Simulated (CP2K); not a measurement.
**PM3 run of CH7BClP (SMILES [PH3+][BH2-]CCl)**

What is the vertical electron affinity of CH7BClP at PM3? 

The results are computed with CP2K 2026.2.

## 1. The system as given

CH7BClP: 11 atoms, total charge 0, spin state singlet. SMILES: `[PH3+][BH2-]CCl`. The coordinates come from a GFN2-xTB relaxation. This is one conformer, not always the lowest.

Bond lengths: P1–B2 1.929 Å, B2–C3 1.635 Å, C3–Cl4 1.790 Å, P1–H5 1.382 Å, P1–H6 1.384 Å, P1–H7 1.385 Å, B2–H8 1.191 Å, B2–H9 1.190 Å, C3–H10 1.093 Å, C3–H11 1.092 Å. Some angles: P1–B2–C3 105.1°, B2–C3–Cl4 110.9°, P1–B2–H8 104.8°, P1–B2–H9 104.8°, C3–B2–H8 113.7°, C3–B2–H9 113.8°, B2–P1–H5 119.2°, B2–P1–H6 120.1°, B2–P1–H7 120.2°, B2–C3–H10 113.6°.

## 2. Energy and forces at PM3

molecule.xyz

```xyz
11

P     -0.151100     1.454280    -0.161140
B     -0.622540    -0.320440     0.430420
C      0.574570    -1.286990    -0.124000
Cl     0.289120    -2.990390     0.345470
H     -0.977530     2.513960     0.161230
H      1.044280     2.025270     0.240890
H     -0.021940     1.727150    -1.512620
H     -0.666080    -0.244380     1.617690
H     -1.682280    -0.535350    -0.066690
H      0.655310    -1.302170    -1.213630
H      1.558190    -1.040940     0.282380
```

qs.inp

```
&global
  project qs
  run_type ENERGY_FORCE
  print_level MEDIUM
&end global

&force_eval
  method Quickstep
  &dft
    &qs
      method PM3
      eps_default 1.0E-10
      &se
        &coulomb
          cutoff [angstrom] 50
          rc_range [angstrom] 0
        &end coulomb
        &exchange
          cutoff [angstrom] 50
          rc_range [angstrom] 0
        &end exchange
      &end se
    &end qs
    &poisson
      periodic NONE
      poisson_solver ANALYTIC
    &end poisson
    &scf
      scf_guess ATOMIC
      eps_scf 1.0E-06
      max_scf 40
      &ot
        minimizer DIIS
        preconditioner FULL_ALL
      &end ot
      &outer_scf
        eps_scf 1.0E-06
        max_scf 10
      &end outer_scf
    &end scf
    &print
      &moments
        periodic F
        reference COM
        max_moment 1
      &end moments
      &mo_cubes
        nlumo 1
        nhomo -1
        write_cube F
      &end mo_cubes
      &hirshfeld OFF
      &end hirshfeld
    &end print
  &end dft
  &subsys
    &cell
      abc 11.2 13.5 11.1
      periodic NONE
    &end cell
    &topology
      coord_file_name molecule.xyz
      coord_file_format XYZ
      &center_coordinates
      &end center_coordinates
    &end topology
  &end subsys
  &print
    &forces ON
    &end forces
  &end print
&end force_eval
```

Command:

```console
$ OMP_NUM_THREADS=1 cp2k.psmp -i qs.inp -o qs.out
```

The log of the run:

```text
CP2K| version string:                                       CP2K version 2026.2
[...]
 GLOBAL| Method name                                                        CP2K
[...]
 GLOBAL| Run type                                                   ENERGY_FORCE
[...]
                             - Atoms:                                         11
[...]
                             - Spherical basis functions:                     23
[...]
 Number of electrons:                                                         26
[...]
     1 OT DIIS     0.15E+00    0.0     0.29205515       -22.2857372733 -2.23E+01
[...]
     6 OT DIIS     0.15E+00    0.0     0.00000086       -26.5496965738 -5.51E-10
  *** SCF run converged in     6 steps ***
  Core-core repulsion energy [eV]:                           1459.92033503377638
  Core Hamiltonian energy [eV]:                             -1030.40926209025292
  Two-electron integral energy [eV]:                        -2303.93011537393750
  Electronic energy [eV]:                                   -2182.37431977722190
  Total energy [eV]:                                         -722.45398474344518
  Atomic reference energy [eV]:                               721.65176370593406
  Heat of formation [kcal/mol]:                               -18.49965807300605
[...]
 SE_DIPOLE| Moment [Debye]         -1.00929488      -5.98102317       1.64747842
 SE_DIPOLE| Derivative [a.u.]       0.00000000       0.00000000       0.00000000
 *** WARNING in qs_scf_post_se.F:140 :: Printing of MO cube files not ***
 *** implemented for Semi-Empirical method.                           ***
 ENERGY| Total FORCE_EVAL ( QS ) energy [hartree]            -26.549696573820583
 FORCES| Atomic forces [hartree/bohr]
 FORCES|   Atom     x               y               z               |f|
 FORCES|      1 -7.71784959E-04  7.38613453E-03 -7.21022879E-04   7.46126727E-03
 FORCES|      2  4.06688921E-02  2.22047939E-02 -2.82330803E-02   5.42597316E-02
 FORCES|      3 -1.82790447E-02 -2.38287093E-03  1.12125459E-02   2.15759759E-02
 FORCES|      4 -3.93928293E-03  6.09070927E-03  1.32166567E-03   7.37302445E-03
 FORCES|      5  8.96864254E-03 -1.87490385E-02 -2.27701822E-03   2.09080799E-02
 FORCES|      6 -1.64648917E-02 -1.31770123E-02 -2.80760295E-03   2.12746081E-02
 FORCES|      7 -3.38948403E-03 -9.57418247E-03  1.87994579E-02   2.13675733E-02
 FORCES|      8 -4.97177071E-03 -2.35854824E-03 -1.15651512E-03   5.62305798E-03
 FORCES|      9 -1.17542389E-03 -1.29999122E-03  5.31475069E-03   5.59626424E-03
 FORCES|     10 -2.56561058E-03  5.29798037E-03 -4.29359160E-03   7.28600594E-03
 FORCES|     11  1.91975897E-03  6.56202563E-03  2.84041085E-03   7.40361997E-03
 FORCES| Sum     2.34187669E-16 -4.30211422E-16 -4.71844785E-16
 FORCES| Total atomic force                                       6.80120014E-16
[...]
```

Run time: 0.93 s. Hardware: 1 thread of Arm Neoverse N1, shared host; peak memory 0.14 GiB.

## 3. The doublet anion at the same level

molecule.xyz is that of step 2.

molecule.inp

```
&FORCE_EVAL
    METHOD QUICKSTEP
    &DFT
        CHARGE -1
        MULTIPLICITY 2
        UKS T
        &QS
            METHOD PM3
            EPS_DEFAULT 1.0E-10
            &SE
                &COULOMB
                    CUTOFF [angstrom] 50
                    RC_RANGE [angstrom] 0
                &END
                &EXCHANGE
                    CUTOFF [angstrom] 50
                    RC_RANGE [angstrom] 0
                &END
            &END
        &END
        &POISSON
            PERIODIC NONE
            POISSON_SOLVER ANALYTIC
        &END
        &SCF
            SCF_GUESS ATOMIC
            EPS_SCF 1.0E-06
            MAX_SCF 30
            &OT
                MINIMIZER DIIS
                PRECONDITIONER FULL_SINGLE_INVERSE
            &END
            &OUTER_SCF
                EPS_SCF 1.0E-06
                MAX_SCF 8
            &END
        &END
        &PRINT
            &MOMENTS
                PERIODIC F
                REFERENCE COM
                MAX_MOMENT 1
            &END
            &MO_CUBES
                NLUMO 5
                NHOMO -1
                WRITE_CUBE F
            &END
            &HIRSHFELD OFF
            &END
        &END
    &END
    &SUBSYS
        &CELL
            ABC 11.2 13.5 11.1
            PERIODIC NONE
        &END
        &TOPOLOGY
            COORD_FILE_NAME molecule.xyz
            COORD_FILE_FORMAT XYZ
            &CENTER_COORDINATES
            &END
        &END
    &END
    &PRINT
        &FORCES ON
        &END
    &END
&END
&GLOBAL
    PROJECT molecule
    RUN_TYPE ENERGY_FORCE
    PRINT_LEVEL MEDIUM
&END
```

Command:

```console
$ OMP_NUM_THREADS=1 cp2k.psmp -i molecule.inp > molecule.out 2>&1
```

The log of the run (excerpt; [...] marks lines left out):

```text
CP2K| version string:                                       CP2K version 2026.2
[...]
 GLOBAL| Method name                                                        CP2K
[...]
 GLOBAL| Run type                                                   ENERGY_FORCE
[...]
                             - Atoms:                                         11
[...]
                             - Spherical basis functions:                     23
[...]
 Number of electrons:                                                         14
[...]
     1 OT DIIS     0.80E-01    0.0     0.17637129       -22.4792777729 -2.25E+01
[...]
    12 OT DIIS     0.80E-01    0.0     0.00000091       -26.5521787913 -1.29E-08
  *** SCF run converged in    12 steps ***
  Core-core repulsion energy [eV]:                           1459.92033503377638
  Core Hamiltonian energy [eV]:                             -1057.87106920777524
  Two-electron integral energy [eV]:                        -2249.14159028572158
  Electronic energy [eV]:                                   -2182.44186435063602
  Total energy [eV]:                                         -722.52152931685953
  Atomic reference energy [eV]:                               721.65176370593406
  Heat of formation [kcal/mol]:                               -20.05727306242205
[...]
 SE_DIPOLE| Moment [Debye]         -2.02718060       1.82275556       0.33720260
 SE_DIPOLE| Derivative [a.u.]       0.00000000       0.00000000       0.00000000
 *** WARNING in qs_scf_post_se.F:140 :: Printing of MO cube files not ***
 *** implemented for Semi-Empirical method.                           ***
 ENERGY| Total FORCE_EVAL ( QS ) energy [hartree]            -26.552178795798937
[...]
```

It took 3.3 s on 1 thread of Arm Neoverse N1, shared host; peak memory 0.14 GiB.

## 4. Summary of results

At PM3:

```
                                                  quantity           value
                             singlet CH7BClP: total energy    -26.54970 Eh
                            singlet CH7BClP: dipole moment          6.29 D
singlet CH7BClP: heat of formation at this unrelaxed shape  -18.5 kcal/mol
                 singlet CH7BClP: largest force on an atom      2.790 eV/Å
                               doublet anion: total energy    -26.55218 Eh
  doublet anion: heat of formation at this unrelaxed shape  -20.1 kcal/mol
                   doublet anion: largest force on an atom      2.258 eV/Å
         vertical electron affinity (to the doublet anion)        0.068 eV
```

At fixed nuclei the extra electron is bound by 0.07 eV (6.5 kJ/mol). The largest force (singlet CH7BClP) is 2.79 eV/Å: the shape isn't a stationary point for this species at this level. A minimal valence basis can't be trusted even for the sign of an electron affinity.
